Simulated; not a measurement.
# Ga2SbAs: under pressure, part 2 of 4

Aim: for Ga2SbAs, put it under pressure.

DFT PBEsol, scalar-relativistic, plane waves, PAW. The steps go on from the part before. The cell was made up by rule, so the compound may not exist in this form.

## 3. Phonons at Γ at 8 GPa

input.yaml reads:

```yaml
crystal:
  lattice:
    - [2.0082344419, 1.1594546956, 6.5842425314]
    - [-2.0082344419, 1.1594546956, 6.5842425314]
    - [0.0, -2.3189093912, 6.5842425314]
  atoms:
    - { symbol: Ga, position: [-0.0056500185, -0.0056500185, -0.0056500185] }
    - { symbol: Ga, position: [0.5052112249, 0.5052112249, 0.5052112249] }
    - { symbol: Sb, position: [0.3760572653, 0.3760572653, 0.3760572653] }
    - { symbol: As, position: [0.8743815383, 0.8743815383, 0.8743815383] }
basis:
  ecutwfc: 420
kpoints:
  mp_grid: { grid: [12, 12, 12] }
hamiltonian:
  xc: pbesol
scf:
  occupations: { method: fermi_dirac, width: 0.15 }
output:
  eigenvalues: true
phonons:
  method: dfpt
  eigenvectors: true
```

Run with:

```bash
dft run input.yaml --threads 2 --pin off --max-ram 6144MiB --backend cpu --events-out ev --progress --plain --runs-dir out
```

Output:

```text
Warning: RAYON_NUM_THREADS=2 ignored (pool sized by the plan → 2); use --threads N
band count auto-derived: 35 (N_el = 56.0; filled up to band 28; 34 by the electrons, moments and atoms)
Engine: dft, aarch64-unknown-linux-gnu
Pseudopotentials: kind: paw
Pseudopotential: Ga, paw, valence charge 13, recommended cutoff 420 eV (normal), Ga.paw
Pseudopotential: Sb, paw, valence charge 15, recommended cutoff 420 eV (normal), Sb.paw
Pseudopotential: As, paw, valence charge 15, recommended cutoff 420 eV (normal), As.paw
Functional definition: PBEsol
  exchange = pbesol_x
  correlation = pbesol_c
Crystal: 4 atoms, lattice volume = 91.987 Å³
Basis set: ecut = 420 eV, 1781 PW (Γ), exchange–correlation on 96×96×96 points (8 copies of the dense FFT grid, shifted against one another)
Bands: 35, of which v1, the nominal top of the filled ones, is band 28 counted from 1 (27 counted from 0)
Symmetry: 6 space group operations
k-points: 476 of 1728 (irreducible under 2 space group operations, time reversal used)
Non-local potential: Ga, projectors of the file, l = 0: 2, l = 1: 2, l = 2: 3, l = 3: 1
Non-local potential: Sb, projectors of the file, l = 0: 2, l = 1: 2, l = 2: 2, l = 3: 2
Non-local potential: As, projectors of the file, l = 0: 2, l = 1: 2, l = 2: 3, l = 3: 1
PAW form: soft (Blöchl's): semilocal exchange-correlation on the pseudo side does not see the compensation charge
PAW frozen core: Ga, regenerated for the run's functional, and the local potential with it (the file was generated under x = pbe(κ = 0.804, μ = 0.2195149727645171), c = pbe(β = 0.06672455060314922))
PAW frozen core: Sb, regenerated for the run's functional, and the local potential with it (the file was generated under x = pbe(κ = 0.804, μ = 0.2195149727645171), c = pbe(β = 0.06672455060314922))
PAW frozen core: As, regenerated for the run's functional, and the local potential with it (the file was generated under x = pbe(κ = 0.804, μ = 0.2195149727645171), c = pbe(β = 0.06672455060314922))
PAW one-centre angular grid: Ga, 590 points (default); XC on 64 Gauss nodes
PAW one-centre angular grid: Sb, 590 points (default); XC on 64 Gauss nodes
PAW one-centre angular grid: As, 590 points (default); XC on 64 Gauss nodes
Initial density: superposition of atomic densities (neutral atoms: chi_scale 0, normalization atom), corrected by the library's trained network
Initial wavefunctions: pseudopotential atomic-orbital guess
Functional: x = pbesol(κ = 0.804, μ = 0.12345679012345678), c = pbesol(β = 0.046)
SCF iter   1: F=—  HF=-18708.031762 eV  |F-HF|=—  |Δ(HF+E_count)|=         —  Δρ=3.27e-3  dr2=1.88e-2  ethr=1.77e-3  ⟨swp⟩=6.2  Hψ=67136  notcnv=0
preconditioner: auto → Kerker (q_TF=auto, 2.512 Å⁻¹)  [metal: Δε(μ)=0.125 eV  Ē_g=14.988 eV  σ=0.150 eV  W_gap=0.21  n_scr=28 (ndim 8)  ℏωp=23.2 eV  f_vac=0.056  D(μ)=0.13/eV (n_scr^D=0)]
SCF iter   2: F=—  HF=-18708.024234 eV  |F-HF|=—  |Δ(HF+E_count)|=   7.53e-3  Δρ=2.21e-3  dr2=8.72e-3  ethr=3.36e-5  ⟨swp⟩=2.9  Hψ=33615  notcnv=0
SCF iter   3: F=—  HF=-18708.022432 eV  |F-HF|=—  |Δ(HF+E_count)|=   1.80e-3  Δρ=9.00e-4  dr2=1.65e-3  ethr=1.56e-5  ⟨swp⟩=2.0  Hψ=27556  notcnv=0
SCF iter   4: F=—  HF=-18708.022086 eV  |F-HF|=—  |Δ(HF+E_count)|=   3.46e-4  Δρ=4.54e-4  dr2=5.64e-4  ethr=2.94e-6  ⟨swp⟩=2.0  Hψ=29715  notcnv=0
SCF iter   5: F=—  HF=-18708.022056 eV  |F-HF|=—  |Δ(HF+E_count)|=   3.01e-5  Δρ=3.12e-4  dr2=1.71e-4  ethr=1.01e-6  ⟨swp⟩=2.0  Hψ=25111  notcnv=0
SCF iter   6: F=—  HF=-18708.022028 eV  |F-HF|=—  |Δ(HF+E_count)|=   2.81e-5  Δρ=1.11e-4  dr2=2.97e-5  ethr=3.05e-7  ⟨swp⟩=2.0  Hψ=25215  notcnv=0
SCF iter   7: F=—  HF=-18708.022025 eV  |F-HF|=—  |Δ(HF+E_count)|=   3.75e-6  Δρ=4.93e-5  dr2=6.65e-6  ethr=5.31e-8  ⟨swp⟩=2.0  Hψ=25233  notcnv=0
SCF iter   8: F=—  HF=-18708.022022 eV  |F-HF|=—  |Δ(HF+E_count)|=   2.53e-6  Δρ=4.25e-5  dr2=2.23e-6  ethr=1.19e-8  ⟨swp⟩=2.0  Hψ=29985  notcnv=0
SCF iter   9: F=—  HF=-18708.022029 eV  |F-HF|=—  |Δ(HF+E_count)|=   6.57e-6  Δρ=1.28e-5  dr2=3.51e-7  ethr=3.99e-9  ⟨swp⟩=2.0  Hψ=29992  notcnv=0
SCF iter  10: F=—  HF=-18708.022029 eV  |F-HF|=—  |Δ(HF+E_count)|=   1.26e-7  Δρ=1.20e-5  dr2=1.26e-7  ethr=6.26e-10  ⟨swp⟩=2.0  Hψ=25239  notcnv=0
SCF iter  11: F=—  HF=-18708.022029 eV  |F-HF|=—  |Δ(HF+E_count)|=   8.58e-8  Δρ=3.50e-6  dr2=1.62e-8  ethr=2.24e-10  ⟨swp⟩=2.0  Hψ=25237  notcnv=0
SCF iter  12: F=—  HF=-18708.022029 eV  |F-HF|=—  |Δ(HF+E_count)|=   6.16e-9  Δρ=1.21e-6  dr2=2.38e-9  ethr=2.90e-11  ⟨swp⟩=2.0  Hψ=30174  notcnv=0
SCF iter  13: F=—  HF=-18708.022029 eV  |F-HF|=—  |Δ(HF+E_count)|=   1.47e-9  Δρ=5.31e-7  dr2=4.07e-10  ethr=4.25e-12  ⟨swp⟩=2.0  Hψ=30241  notcnv=0
SCF iter  14: F=—  HF=-18708.022029 eV  |F-HF|=—  |Δ(HF+E_count)|=  1.75e-10  Δρ=1.93e-7  dr2=8.11e-11  ethr=1.00e-12  ⟨swp⟩=2.0  Hψ=29732  notcnv=0
SCF iter  15: F=—  HF=-18708.022029 eV  |F-HF|=—  |Δ(HF+E_count)|=  7.28e-12  Δρ=7.43e-8  dr2=1.54e-11  ethr=1.00e-12  ⟨swp⟩=2.0  Hψ=29824  notcnv=0
SCF iter  16: F=-18708.022029 eV  HF=-18708.022029 eV  |F-HF|=7.28e-12  |Δ(HF+E_count)|=    0.00e0  Δρ=8.25e-8  dr2=6.67e-12  ethr=1.00e-12  ⟨swp⟩=6.0  Hψ=77143  notcnv=0
the search or the solves at the SCF's close seem to have found levels that the self-consistency loop had missed (the run counts 4). By its estimate they hold under 1e-12 electrons; where the run keeps them, the occupations were computed again with them
SCF 1 converged in 16 iterations: F = -18708.022029 eV  dr2 = 6.67e-12
DFPT response loops at Γ: preconditioner auto → Kerker (q_TF=auto, 2.512 Å⁻¹) (partly filled bands, converged f_vac=0.045); β = 1.00, the filter's whole step (`scf.mixing.beta` (0.50) is not read by the response loops under this deck's `scf.mixing.preconditioner`; to damp them name `kerker` or `kerker_dos`, under which they read `scf.mixing.beta`, and type it under 1.00, their step now; both keys bind the ground state too); Broyden in place of MSR1
```

Wall time 10 min (2 threads of Arm Neoverse V2, shared host).

The run hit its time limit, so its numbers aren't used.

[end of part 2 of 4]
